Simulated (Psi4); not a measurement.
# MP2/def2-SVP run of GeSiH5Cl (SMILES [SiH3][GeH2][Cl]), part 2 of 2

Psi4 1.11.

### 3 The triplet at the same level

clgeh5si.dat reads:

```
memory 2.2 GB

molecule {
  0 3
  Si
  Ge 1 2.380115
  Cl 2 2.168641 1 106.45352
  H 1 1.486899 2 109.51976 3 -179.98792
  H 1 1.484093 4 109.66627 2 119.47902
  H 1 1.484064 5 110.09646 4 -120.75593
  H 2 1.537177 3 106.06311 1 121.71892
  H 2 1.53718 7 109.63006 3 -114.10528
  symmetry c1
  no_reorient
  no_com
}

set globals {
  reference               uhf
  puream                  true
  e_convergence           1e-09
  d_convergence           1e-08
  scf_type                pk
  num_frozen_docc         19
  mp2_type                conv
  maxiter                 100
  soscf                   true
  soscf_start_convergence 0.001
}

energy("mp2/def2-SVP")
print_variables()
```

Run with:

```sh
$ psi4 -n 1 clgeh5si.dat clgeh5si.out
```

clgeh5si.out:

```text
Psi4 1.11 release

   => Loading Basis Set <=

    Name: DEF2-SVP
    Role: ORBITAL
    Keyword: BASIS

         ---------------------------------------------------------
                                   SCF
                              UHF Reference
                        1 Threads,   2098 MiB Core
         ---------------------------------------------------------

  ==> Geometry <==

    Molecular point group: c1
    Full point group: C1

    Geometry (in Angstrom), charge = 0, multiplicity = 3:

       Center              X                  Y                   Z               Mass
    ------------   -----------------  -----------------  -----------------  -----------------
         SI           0.000005572221     0.503597542471    -2.010028374864    27.976926534650
         GE           0.000005572221     0.503597542471     0.370086625136    73.921177761000
         CL           0.000005572221    -1.576237220048     0.984326926238    34.968852682000
[... 4 lines of this table left out ...]
         H            1.256136156474     1.131674562696     0.995048675481     1.007825032230

  Running in c1 symmetry.

  Rotational constants: A =      0.21511  B =      0.07301  C =      0.05677 [cm^-1]
  Rotational constants: A =   6448.78968  B =   2188.92718  C =   1702.07071 [MHz]
  Nuclear repulsion =  338.365620269073418

  Charge       = 0
  Multiplicity = 3
  Electrons    = 68
  Nalpha       = 35
  Nbeta        = 33

  ==> Algorithm <==

  SCF Algorithm Type is PK.
  DIIS enabled.
  MOM disabled.
  Fractional occupation disabled.
  Guess Type is SAD.
  Energy threshold   = 1.00e-09
  Density threshold  = 1.00e-08
  Integral threshold = 1.00e-12

  ==> Primary Basis <==

  Basis Set: DEF2-SVP
    Blend: DEF2-SVP
    Number of shells: 43
    Number of basis functions: 93
    Number of Cartesian functions: 98
    Spherical Harmonics?: true
    Max angular momentum: 2

  ==> Integral Setup <==

  Using in-core PK algorithm.
   Calculation information:
      Number of atoms:                   8
      Number of AO shells:              43
      Number of primitives:             91
      Number of atomic orbitals:        98
      Number of basis functions:        93

      Integral cutoff                 1.00e-12
      Number of threads:                 1

  Performing in-core PK
  Using 19110012 doubles for integral storage.
  We computed 379212 shell quartets total.
  Whereas there are 447931 unique shell quartets.

  ==> DiskJK: Disk-Based J/K Matrices <==

    J tasked:                  Yes
    K tasked:                  Yes
    wK tasked:                  No
    Memory [MiB]:             1573
    Schwarz Cutoff:          1E-12

  Minimum eigenvalue in the overlap matrix is 5.1052243951E-03.
  Reciprocal condition number of the overlap matrix is 1.1648481924E-03.
    Using symmetric orthogonalization.

  ==> Pre-Iterations <==

  SCF Guess: Superposition of Atomic Densities via on-the-fly atomic UHF (no occupation information).

   -------------------------
    Irrep   Nso     Nmo
   -------------------------
     A         93      93
   -------------------------
    Total      93      93
   -------------------------

  ==> Iterations <==

                        Total Energy        Delta E     RMS |[F,P]|

   @UHF iter SAD: -2821.88232907796828   -2.82188e+03   0.00000e+00
   @UHF iter   1: -2824.80853259035393   -2.92620e+00   2.29579e-02 ADIIS/DIIS
   @UHF iter   2: -2825.38385872167783   -5.75326e-01   2.00576e-02 ADIIS/DIIS
   @UHF iter   3: -2826.00210598264493   -6.18247e-01   1.02044e-03 ADIIS/DIIS
   @UHF iter   4: -2826.00745878834596   -5.35281e-03   2.49887e-04 ADIIS/DIIS
   @UHF iter   5: -2826.00852077074433   -1.06198e-03   1.20754e-04 SOSCF, nmicro=5
   @UHF iter   6: -2826.00972134490166   -1.20057e-03   9.36791e-05 SOSCF, nmicro=5
   @UHF iter   7: -2825.71711462642270    2.92607e-01   5.40131e-03 SOSCF, nmicro=5
   @UHF iter   8: -2825.91158579685271   -1.94471e-01   1.86062e-03 ADIIS/DIIS
   @UHF iter   9: -2826.00849520222664   -9.69094e-02   1.26267e-04 ADIIS/DIIS
[... 36 lines of further cycles ...]
   @UHF iter  46: -2826.01190971178448   -2.11428e-03   4.26767e-04 SOSCF, nmicro=5
   @UHF iter  47: -2826.01586699187283   -3.95728e-03   3.22892e-04 SOSCF, nmicro=5
   @UHF iter  48: -2826.01670597471502   -8.38983e-04   2.37811e-05 SOSCF, nmicro=5
   @UHF iter  49: -2826.01673178761166   -2.58129e-05   1.38113e-05 SOSCF, nmicro=5
   @UHF iter  50: -2826.01673327960589   -1.49199e-06   1.73380e-06 SOSCF, nmicro=5
   @UHF iter  51: -2826.01673337944476   -9.98389e-08   1.05978e-06 SOSCF, nmicro=5
   @UHF iter  52: -2826.01673338723413   -7.78937e-09   1.41467e-07 SOSCF, nmicro=5
   @UHF iter  53: -2826.01673338786168   -6.27551e-10   8.71455e-08 SOSCF, nmicro=5
   @UHF iter  54: -2826.01673338791261   -5.09317e-11   1.18386e-08 SOSCF, nmicro=5
   @UHF iter  55: -2826.01673338791716   -4.54747e-12   7.30483e-09 SOSCF, nmicro=conv
  Energy and wave function converged.

  ==> Post-Iterations <==

   @Spin Contamination Metric:   1.346044298E-02
   @S^2 Expected:                2.000000000E+00
   @S^2 Observed:                2.013460443E+00
   @S   Expected:                1.000000000E+00
   @S   Observed:                1.000000000E+00

    Orbital Energies [Eh]
    ---------------------

    Alpha Occupied:

       1A   -405.236877     2A   -104.762876     3A    -68.825203
       4A    -52.164148     5A    -46.267122     6A    -46.265167
       7A    -46.263738     8A    -10.528003     9A     -8.006586
[... 8 lines of this table left out ...]
      34A     -0.433777    35A     -0.161922

    Alpha Virtual:

[... 23 lines left out ...]
    Final Occupation by Irrep:
[... 6 lines left out ...]
  @UHF Final Energy: -2826.01673338791716
[... 3 lines left out ...]
    Nuclear Repulsion Energy =            338.3656202690734176
    One-Electron Energy =               -4608.0493054122798640
    Two-Electron Energy =                1443.6669517552891193
    Total Energy =                      -2826.0167333879171565
[... 23 lines left out ...]
 Dipole X            :          0.0009455           -0.0007666            0.0001789
 Dipole Y            :          0.3119448            0.2711652            0.5831101
 Dipole Z            :          8.6899436           -9.5707669           -0.8808233
[... 20 lines left out ...]
 OEINTS: Overlap, kinetic, potential, dipole, and quadrupole integrals
[... 12 lines left out ...]
  CCL_ENERGY                    => (empty)
[... 21 lines left out ...]
  DIE_IF_NOT_CONVERGED          => (empty)
[... 16 lines left out ...]
  E_CONVERGENCE                 => 1e-09           !
[... 14 lines left out ...]
  LS_THC_WEIGHTS_TOLERANCE      => (empty)
[... 1 line left out ...]
  MAX_MOGRAD_CONVERGENCE        => (empty)
[... 1 line left out ...]
  MBIS_D_CONVERGENCE            => (empty)
[... 29 lines left out ...]
  PCG_BETA_TYPE                 => (empty)
  PCG_CONVERGENCE               => (empty)
  PCG_MAXITER                   => (empty)
  PCM                           => (empty)
  PE                            => (empty)
  PRINT                         => (empty)
  PRINT_NOONS                   => (empty)
  PROPERTIES                    => (empty)
  PROPERTIES_ORIGIN             => (empty)
  PUREAM                        => TRUE            !
  QC_MODULE                     => (empty)
  RAS1                          => (empty)
  RAS2                          => (empty)
  RAS3                          => (empty)
  RAS4                          => (empty)
  RELATIVISTIC                  => (empty)
  RELAXED                       => (empty)
  REMP_A                        => (empty)
  RESTRICTED_DOCC               => (empty)
  RESTRICTED_UOCC               => (empty)
  RMS_MOGRAD_CONVERGENCE        => (empty)
  R_CONVERGENCE                 => (empty)
  SCF_TYPE                      => PK              !
  SCREENING                     => (empty)
  SCS_TYPE                      => (empty)
  SOCC                          => (empty)
  SOS_TYPE                      => (empty)
  SPIN_SCALE_TYPE               => NONE            !
  SS_SCALE                      => (empty)
  SYMMETRIZE                    => (empty)
  TPDM_ABCD_TYPE                => (empty)
  WFN                           => (empty)
  WFN_TYPE                      => OMP2            !
  WRITER_FILE_LABEL             => (empty)
  ZORA_BASIS_TOLERANCE          => (empty)
  ZORA_NR_DEBUG                 => (empty)
  ZORA_PRUNING_SCHEME           => (empty)
  ZORA_RADIAL_POINTS            => (empty)
  ZORA_SPHERICAL_POINTS         => (empty)

 ==============================================================================
 ==============================================================================
 ==============================================================================

                             MP2

 ==============================================================================
 ==============================================================================
 ==============================================================================

	MO spaces per irreps...

	IRREP   FC   AOCC  BOCC  AVIR    BVIR  FV
	==========================================
	   A    19    16    14    58     60     0
	==========================================

	Computing MP2 energy using SCF MOs (Canonical MP2)...
	==============================================================================
	Nuclear Repulsion Energy (a.u.)    :   338.36562026907342
	SCF Energy (a.u.)                  : -2826.01673338791716
	REF Energy (a.u.)                  : -2826.01673338791716
	Alpha-Alpha Contribution (a.u.)    :    -0.06702492920922
	Alpha-Beta Contribution (a.u.)     :    -0.34453164293150
	Beta-Beta Contribution (a.u.)      :    -0.05386424984748
	Scaled_SS Correlation Energy (a.u.):    -0.04029639301890
	Scaled_OS Correlation Energy (a.u.):    -0.41343797151779
	SCS-MP2 Total Energy (a.u.)        : -2826.47046775245417
	SOS-MP2 Total Energy (a.u.)        : -2826.43017135943501
	SCSN-MP2 Total Energy (a.u.)       : -2826.22949834305700
	SCS-MP2-VDW Total Energy (a.u.)    : -2826.51817848039764
	SOS-PI-MP2 Total Energy (a.u.)     : -2826.49907768802132
	MP2 Correlation Energy (a.u.)      :    -0.46542082198820
	MP2 Total Energy (a.u.)            : -2826.48215420990527
	==============================================================================

	total time  =          2 seconds =       0.03 minutes

  Variable Map:
  ----------------------------------------------------------------------------
  "CURRENT CORRELATION ENERGY"           =>      -0.465420821988
  "CURRENT ENERGY"                       =>   -2826.482154209905
  "CURRENT REFERENCE ENERGY"             =>   -2826.016733387917
  "DD SOLVATION ENERGY"                  =>       0.000000000000
  "HF KINETIC ENERGY"                    =>    2826.120793407117
  "HF POTENTIAL ENERGY"                  =>   -5652.137526795034
  "HF TOTAL ENERGY"                      =>   -2826.016733387917
  "HF VIRIAL RATIO"                      =>       1.999963179203
  "MP2 CORRELATION ENERGY"               =>      -0.465420821988
  "MP2 DOUBLES ENERGY"                   =>      -0.465420821988
  "MP2 OPPOSITE-SPIN CORRELATION ENERGY" =>      -0.344531642931
  "MP2 SAME-SPIN CORRELATION ENERGY"     =>      -0.120889179057
  "MP2 SINGLES ENERGY"                   =>       0.000000000000
  "MP2 TOTAL ENERGY"                     =>   -2826.482154209905
  "NUCLEAR REPULSION ENERGY"             =>     338.365620269073
  "ONE-ELECTRON ENERGY"                  =>   -4608.049305412280
  "PCM POLARIZATION ENERGY"              =>       0.000000000000
  "PE ENERGY"                            =>       0.000000000000
  "SCF ITERATION ENERGY"                 =>   -2826.016733387917
  "SCF ITERATIONS"                       =>      55.000000000000
  "SCF TOTAL ENERGY"                     =>   -2826.016733387917
  "SCS(N)-MP2 CORRELATION ENERGY"        =>      -0.212764955140
  "SCS(N)-MP2 TOTAL ENERGY"              =>   -2826.229498343057
  "SCS-MP2 CORRELATION ENERGY"           =>      -0.453734364537
  "SCS-MP2 TOTAL ENERGY"                 =>   -2826.470467752454
  "SCS-MP2-VDW CORRELATION ENERGY"       =>      -0.501445092480
  "SCS-MP2-VDW TOTAL ENERGY"             =>   -2826.518178480398
  "SOS-MP2 CORRELATION ENERGY"           =>      -0.413437971518
  "SOS-MP2 TOTAL ENERGY"                 =>   -2826.430171359435
  "SOS-PI-MP2 CORRELATION ENERGY"        =>      -0.482344300104
  "SOS-PI-MP2 TOTAL ENERGY"              =>   -2826.499077688021
  "TWO-ELECTRON ENERGY"                  =>    1443.666951755289

  Array Variable Map:
  ----------------------------------------------------------------------------
  "CURRENT DIPOLE"                       =>       0.000178892010 ... -0.880823266581 1 by 3
  "SCF DIPOLE"                           =>       0.000178892010 ... -0.880823266581 1 by 3
  "SCF TOTAL ENERGIES"                   =>   -2821.882329077968 ... -2826.016733387917 1 by 56

    Psi4 run time: 0:00:57.82
```

Wall time 59 s (1 thread of Intel Xeon Platinum 8259CL at 2.50GHz (Skylake/Cascade Lake), shared host); peak memory 0.5 GiB.

### 4 Results

The summary covers parts 1 to 2.

Level: MP2/def2-SVP, 19 core orbitals frozen.

| quantity | value |
| --- | --- |
| singlet: total energy | -2826.71438 Eh |
| singlet: HOMO energy (Hartree–Fock orbitals) | -10.87 eV |
| singlet: LUMO energy (Hartree–Fock orbitals) | 2.90 eV |
| singlet: HOMO–LUMO gap (Hartree–Fock orbitals) | 13.77 eV |
| singlet: correlation energy (19 core orbitals frozen) | -466.6 mEh |
| triplet: total energy | -2826.48215 Eh |
| triplet: HOMO energy (Hartree–Fock orbitals) (highest over α and β) | -4.41 eV |
| triplet: LUMO energy (Hartree–Fock orbitals) (lowest over α and β) | -2.87 eV |
| triplet: correlation energy (19 core orbitals frozen) | -465.4 mEh |
| triplet: ⟨S²⟩ of the reference determinant | 2.013 |
| vertical energy of the triplet above the singlet | 6.319 eV |

At this shape the triplet lies 6.32 eV (610 kJ/mol) above the singlet.
